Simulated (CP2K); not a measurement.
# GaCl (SMILES [Cl][Ga]): a chain of runs, part 2 of 2

CP2K 2026.2. Earlier steps stand in the parts before.

## (4) The excited states at revPBE/pcseg-2 (dipole form LENGTH) (run 4)

File mol.inp:

```
&FORCE_EVAL
    METHOD Quickstep
    &DFT
        BASIS_SET_FILE_NAME ./pcseg_2.basis
        POTENTIAL_FILE_NAME POTENTIAL
        CHARGE 0
        MULTIPLICITY 1
        # Quickstep
        &QS
            METHOD GAPW
            EPS_DEFAULT 1.0E-10
        &END
        # plane-wave cutoff in Ry
        &MGRID
            CUTOFF 280
            REL_CUTOFF 50
            NGRIDS 4
        &END
        # isolated system
        &POISSON
            PERIODIC NONE
            POISSON_SOLVER WAVELET
        &END
        &SCF
            SCF_GUESS ATOMIC
            EPS_SCF 1.0E-06
            MAX_SCF 80
            &DIAGONALIZATION
                ALGORITHM STANDARD
            &END
            &MIXING
                METHOD DIRECT_P_MIXING
                ALPHA 0.4
            &END
        &END
        # exchange and correlation
        &XC
            &XC_FUNCTIONAL
                &GGA_X_PBE_R
                &END
                &GGA_C_PBE
                &END
            &END
        &END
        &PRINT
            &MOMENTS
                PERIODIC F
                REFERENCE COM
                MAX_MOMENT 1
            &END
            &MO ON
                ENERGIES T
                OCCUPATION_NUMBERS T
                NDIGITS 6
                &EACH
                    QS_SCF 0
                &END
                ADD_LAST NUMERIC
            &END
            &HIRSHFELD OFF
            &END
        &END
    &END
    # atoms, cell and kinds
    &SUBSYS
        &CELL
            ABC [angstrom] 10.4 10.4 10.4
            PERIODIC NONE
        &END
        &COORD
            UNIT bohr
            Cl     0.0000000     0.0000000     0.0000000
            Ga     0.0000000     0.0000000     4.0980601
        &END
        &TOPOLOGY
            &CENTER_COORDINATES
            &END
        &END
        &KIND Cl
            BASIS_SET pcseg-2
            POTENTIAL ALL
        &END
        &KIND Ga
            BASIS_SET pcseg-2
            POTENTIAL ALL
        &END
    &END
    &PROPERTIES
        &TDDFPT
            NSTATES 4
            MAX_ITER 50
            CONVERGENCE [eV] 1.0E-04
            &DIPOLE_MOMENTS
                DIPOLE_FORM LENGTH
            &END
        &END
    &END
&END
&GLOBAL
    PROJECT mol
    RUN_TYPE ENERGY
    PRINT_LEVEL MEDIUM
&END
```

Started as:

```console
$ OMP_NUM_THREADS=2 cp2k.psmp -i mol.inp > mol.out 2>&1
```

The program printed:

```text
CP2K| version string:                                       CP2K version 2026.2
 CP2K| Input file name                                                   mol.inp

 GLOBAL| Basis set file name                                     ./pcseg_2.basis
 GLOBAL| Potential file name                                           POTENTIAL
 GLOBAL| Coordinate file name                                      __STD_INPUT__
 GLOBAL| Method name                                                        CP2K
 GLOBAL| Project name                                                        mol
 GLOBAL| Run type                                                         ENERGY
 GLOBAL| FFT library                                                       FFTW3
 GLOBAL| Diagonalization library                                       ScaLAPACK
 GLOBAL| Global print level                                               MEDIUM
 GLOBAL| Total number of message passing processes                             1
 GLOBAL| Number of threads for this process                                    2
 GLOBAL| CPU model name                                                  UNKNOWN

 CELL| Volume [angstrom^3]:                                          1124.864000
 CELL| Vector a [angstrom]:      10.400     0.000     0.000   |a| =    10.400000
 CELL| Vector b [angstrom]:       0.000    10.400     0.000   |b| =    10.400000
 CELL| Vector c [angstrom]:       0.000     0.000    10.400   |c| =    10.400000
 CELL| Angle (b,c), alpha [degree]:                                    90.000000
 CELL| Angle (a,c), beta  [degree]:                                    90.000000
 CELL| Angle (a,b), gamma [degree]:                                    90.000000
 CELL| Numerically orthorhombic:                                             YES
 CELL| Periodicity                                                          NONE

 GENERATE|  Preliminary Number of Bonds generated:                             0
 GENERATE|  Achieved consistency in connectivity generation.

 DFT| Spin restricted Kohn-Sham (RKS) calculation                            RKS
 DFT| Multiplicity                                                             1
 DFT| Number of spin states                                                    1
 DFT| Charge                                                                   0
 DFT| Self-interaction correction (SIC)                                       NO
 DFT| Cutoffs: density                                              1.000000E-10
 DFT|          gradient                                             1.000000E-10
 DFT|          tau                                                  1.000000E-10
 DFT|          cutoff_smoothing_range                               0.000000E+00
 DFT| XC density smoothing                                                  NONE
 DFT| XC derivatives                                                          PW

 FUNCTIONAL| GGA_X_PBE_R:
 FUNCTIONAL| {scale=1.000, spin-unpolarized}
 FUNCTIONAL| GGA_C_PBE:
 FUNCTIONAL| {scale=1.000, spin-unpolarized}

 QS| Method:                                                                GAPW
 QS| Density plane wave grid type                        NON-SPHERICAL FULLSPACE
 QS| Number of grid levels:                                                    4
 QS| Density cutoff [a.u.]:                                                140.0
 QS| Multi grid cutoff [a.u.]: 1) grid level                               140.0
 QS|                           2) grid level                                46.7
 QS|                           3) grid level                                15.6
 QS|                           4) grid level                                 5.2
 QS| Grid level progression factor:                                          3.0
 QS| Relative density cutoff [a.u.]:                                        25.0
 QS| Interaction thresholds: eps_pgf_orb:                                1.0E-05
 QS|                         eps_filter_matrix:                          0.0E+00
 QS|                         eps_core_charge:                            1.0E-12
 QS|                         eps_rho_gspace:                             1.0E-10
 QS|                         eps_rho_rspace:                             1.0E-10
 QS|                         eps_gvg_rspace:                             1.0E-05
 QS|                         eps_ppl:                                    1.0E-02
 QS|                         eps_ppnl:                                   1.0E-07
 QS| GAPW|      One center basis from orbital basis primitives
 QS| GAPW|                   eps_fit:                                    1.0E-04
 QS| GAPW|                   eps_iso:                                    1.0E-12
 QS| GAPW|                   eps_svd:                                    1.0E-08
 QS| GAPW|                   eps_cpc:                                    1.0E-10
 QS| GAPW|   atom-r-grid: quadrature:                                     GC_LOG
 QS| GAPW|      atom-s-grid:  max l :                                          6
 QS| GAPW|      max_l_rho0 :                                                   2

 ATOMIC KIND INFORMATION

  1. Atomic kind: Cl                                    Number of atoms:       1

     Orbital Basis Set                                                   pcseg-2

       Number of orbital shell sets:                                          12
[... 134 lines left out ...]
  Step     Update method      Time    Convergence         Total energy    Change
[... 14 lines left out ...]
  *** SCF run converged in    12 steps ***
[... 10 lines left out ...]
  Core Hamiltonian energy:                                  -1753.72198083877834
  Hartree energy:                                              86.49294342171984
  Exchange-correlation energy:                                -15.03161898129048
[... 4 lines left out ...]
  Total energy:                                             -2384.96490943253957
[... 26 lines left out ...]
  Dipoles are based on the traditional operator.
  Dipole moment [Debye]
[... 19 lines left out ...]
 TDDFPT| Davidson iteration convergence                                0.367E-05
[... 22 lines left out ...]
          Step            Time         Convergence           Conv. states
[... 2 lines left out ...]
    State    Exc. energy (eV)      Convergence (eV)
[... 5 lines left out ...]
             1             4.4          4.0745E-02                      0

    State    Exc. energy (eV)      Convergence (eV)
        1       4.8350971            -3.7076E-01
        2       4.8350971            -3.7076E-01
        3       5.3436672            -3.3780E-02
        4       5.4064592            -1.0212E+00

             2             4.3          3.7529E-02                      0

    State    Exc. energy (eV)      Convergence (eV)
        1       4.8275045            -7.5925E-03
        2       4.8275045            -7.5925E-03
        3       5.3408474            -2.8198E-03
        4       5.4043981            -2.0611E-03

             3             4.3          2.7902E-04                      0

    State    Exc. energy (eV)      Convergence (eV)
        1       4.8272877            -2.1685E-04
        2       4.8272877            -2.1685E-04
        3       5.3408421            -5.2773E-06
        4       5.4043944            -3.7340E-06

             4             4.3          7.9693E-06                      2

    State    Exc. energy (eV)      Convergence (eV)
        1       4.8272866            -1.1080E-06
        2       4.8272866            -1.1080E-06
        3       5.3408421            -1.1174E-08
        4       5.4043944            -3.5809E-09

             5             4.4          4.0719E-08                      4

 -------------------------------------------------------------------------------
 -  TDDFPT run converged in 5 iteration(s)
 -------------------------------------------------------------------------------

 R-TDDFPT states of multiplicity 1
 Transition dipoles calculated using length formulation

         State    Excitation        Transition dipole (a.u.)        Oscillator
         number   energy (eV)       x           y           z     strength (a.u.)
         ------------------------------------------------------------------------
 TDDFPT|      1       4.82729  -7.1816E-01  7.1777E-01 -8.4308E-08   1.21926E-01
 TDDFPT|      2       4.82729  -7.1777E-01 -7.1816E-01 -7.2315E-07   1.21926E-01
 TDDFPT|      3       5.34084  -3.4177E-08  3.4174E-08  3.9614E-07   2.08389E-14
 TDDFPT|      4       5.40439  -5.2806E-07  5.2818E-07 -3.2146E-07   8.75402E-14

 TDDFPT : CheckSum E =   0.37537860E+00

 TDDFPT : CheckSum F =   0.17242873E+00

 -------------------------------------------------------------------------------
 -                            Excitation analysis                              -
 -------------------------------------------------------------------------------
        State             Occupied              Virtual             Excitation
        number             orbital              orbital             amplitude
 -------------------------------------------------------------------------------
             1   4.82729 eV
                                24                   25               0.975568
                                21                   25               0.185025
                                24                   28              -0.072308
             2   4.82729 eV
                                24                   26               0.975568
                                21                   26               0.185025
                                24                   29              -0.072308
             3   5.34084 eV
                                22                   25               0.707104
                                23                   26              -0.707104
             4   5.40439 eV
                                23                   26              -0.706991
                                22                   25              -0.706991
 -------------------------------------------------------------------------------

 -------------------------------------------------------------------------------
 -                            Natural Orbital analysis                         -
 -------------------------------------------------------------------------------
   STATE NR.      1             4.82729 eV
     Particle-Hole state: 1   Spin:1     Eigenvalue: 0.99299   Sum Eigv: 0.99299
   STATE NR.      2             4.82729 eV
     Particle-Hole state: 1   Spin:1     Eigenvalue: 0.99299   Sum Eigv: 0.99299
   STATE NR.      3             5.34084 eV
     Particle-Hole state: 1   Spin:1     Eigenvalue: 0.50000   Sum Eigv: 0.50000
     Particle-Hole state: 2   Spin:1     Eigenvalue: 0.50000   Sum Eigv: 1.00000
   STATE NR.      4             5.40439 eV
     Particle-Hole state: 1   Spin:1     Eigenvalue: 0.49990   Sum Eigv: 0.49990
     Particle-Hole state: 2   Spin:1     Eigenvalue: 0.49990   Sum Eigv: 0.99980
 -------------------------------------------------------------------------------

 ENERGY| Total FORCE_EVAL ( QS ) energy [hartree]          -2384.964909432539571

 MEMORY| Estimated peak process memory [MiB]                                1093

 -------------------------------------------------------------------------------
 ----                             MULTIGRID INFO                            ----
 -------------------------------------------------------------------------------
 count for grid        1:          20506          cutoff [a.u.]          140.00
 count for grid        2:            956          cutoff [a.u.]           46.67
 count for grid        3:            495          cutoff [a.u.]           15.56
 count for grid        4:             92          cutoff [a.u.]            5.19
 total gridlevel count  :          22049

 -------------------------------------------------------------------------------
 -                                                                             -
 -                                T I M I N G                                  -
 -                                                                             -
 -------------------------------------------------------------------------------
 SUBROUTINE                       CALLS  ASD         SELF TIME        TOTAL TIME
                                MAXIMUM       AVERAGE  MAXIMUM  AVERAGE  MAXIMUM
 CP2K                                 1  1.0    0.140    0.140   39.412   39.412
 qs_energies                          1  2.0    0.000    0.000   38.751   38.751
 qs_energies_properties               1  3.0    0.000    0.000   22.574   22.574
 tddfpt                               1  4.0    0.000    0.000   22.574   22.574
 tddfpt_energies                      1  5.0    0.000    0.000   22.468   22.468
 tddfpt_davidson_solver               1  6.0    0.001    0.001   21.778   21.778
 tddfpt_compute_Aop_evects            5  7.0    0.000    0.000   21.745   21.745
 fhxc_kernel                          5  8.0    0.001    0.001   21.729   21.729
 scf_env_do_scf                       1  3.0    0.000    0.000   16.017   16.017
 scf_env_do_scf_inner_loop           12  4.0    0.001    0.001   16.017   16.017
 fft_wrap_pw1pw2                    655 11.0    0.013    0.013   14.816   14.816
 qs_ks_update_qs_env                 12  5.0    0.000    0.000   14.812   14.812
 rebuild_ks_matrix                   12  6.0    0.000    0.000   14.812   14.812
 qs_ks_build_kohn_sham_matrix        12  7.0    0.002    0.002   14.812   14.812
 fft_wrap_pw1pw2_140                457 12.1    0.132    0.132   14.418   14.418
 -------------------------------------------------------------------------------

 -------------------------------------------------------------------------------
```

Run time: 40 s. Hardware: 2 threads of Arm Neoverse N1, shared host; peak memory 1.1 GiB.

The roots found:

| excited state | energy (eV) | strength |
| --- | --- | --- |
| 1 | 4.827 | 0.1219 |
| 2 | 4.827 | 0.1219 |
| 3 | 5.341 | 0.0000 |
| 4 | 5.404 | 0.0000 |

## (5) All runs side by side

| run | level | energy (Eh) | dipole moment (D) | HOMO energy (eV) | lowest excitation energy (eV) | wall time |
| --- | --- | --- | --- | --- | --- | --- |
| 1 | revPBE/pcseg-0 (dipole form LENGTH) | -2381.959268 | 2.28 | -6.30 | 4.91 | 28 s |
| 2 | revPBE/pcseg-1 (dipole form LENGTH) | -2384.673697 | 2.08 | -6.45 | 4.91 | 38 s |
| 3 | revPBE/aug-pcseg-1 (dipole form LENGTH) | -2384.675364 | 1.98 | -6.45 | 4.88 | 36 s |
| 4 | revPBE/pcseg-2 (dipole form LENGTH) | -2384.964909 | 2.01 | -6.37 | 4.83 | 40 s |

Convergence of the dipole moment of singlet GaCl with the basis set, against the last point:

| basis set | from the last (D) | wall time |
| --- | --- | --- |
| pcseg-0 | +0.2769 | 28 s |
| pcseg-1 | +0.0767 | 38 s |
| aug-pcseg-1 | -0.0234 | 36 s |
| pcseg-2 | +0.0000 | 40 s |

Convergence of the HOMO energy of singlet GaCl with the basis set, against the last point:

| basis set | from the last (eV) | wall time |
| --- | --- | --- |
| pcseg-0 | +0.0645 | 28 s |
| pcseg-1 | -0.0841 | 38 s |
| aug-pcseg-1 | -0.0881 | 36 s |
| pcseg-2 | +0.0000 | 40 s |

## (6) What came out

The summary covers parts 1 to 2.

| quantity | value |
| --- | --- |
| run 4, revPBE/pcseg-2: total energy | -2384.96491 Eh |
| run 4, revPBE/pcseg-2: dipole moment | 2.01 D |
| run 4, revPBE/pcseg-2: HOMO energy | -6.37 eV |
| run 4, revPBE/pcseg-2: lowest excitation energy | 4.83 eV |

What this shows: For the dipole moment of singlet GaCl to stay within 0.1 D of the last point, pcseg-1 is the first point of the series from which all later ones do (38 s against 40 s). The dipole moment (its size) runs from 1.98 D (revPBE/aug-pcseg-1) to 2.28 D (revPBE/pcseg-0). All runs together took 2.4 min, the longest 40 s.
